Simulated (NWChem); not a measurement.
System: diethyl ether (C$_{4}$H$_{10}$O); SMILES C(OCC)C

```xyz
15

C     -0.1220     2.3425    -0.1841
C     -0.3134     0.9412     0.3691
O      0.5954     0.0730    -0.2809
C      0.6097    -1.2510     0.2203
C     -0.6003    -2.0890    -0.1910
H      0.9158     2.6908    -0.0110
H     -0.3083     2.3559    -1.2765
H     -0.8198     3.0546     0.2995
H     -0.1347     0.9277     1.4754
H     -1.3719     0.6132     0.2185
H      0.7074    -1.2416     1.3359
H      1.5372    -1.7109    -0.1814
H     -0.4751    -3.1393     0.1425
H     -0.7148    -2.0859    -1.2938
H     -1.5432    -1.7107     0.2530
```
Atoms are numbered in this order, from 1.

All runs: NWChem. Pople sets run with spherical d functions. Geometry: optimised at PBE-D3(BJ)/def2-SVP.

**Question.** Order these runs by computing time, cheapest first, and give rough ratios: B3LYP/6-31G*; B3LYP/STO-3G; B3LYP/6-311++G**.

**Answer.** B3LYP/STO-3G (1), B3LYP/6-31G* (3), B3LYP/6-311++G** (10). Ratios are rough, from one shared machine; the cheapest took around 4 core-seconds (rough). What differs between the cheapest and the dearest: highest occupied level (eV) -3.57 → -7.11; orbital gap (eV) 11.56 → 6.89; dipole (D) 1.01 → 1.30.
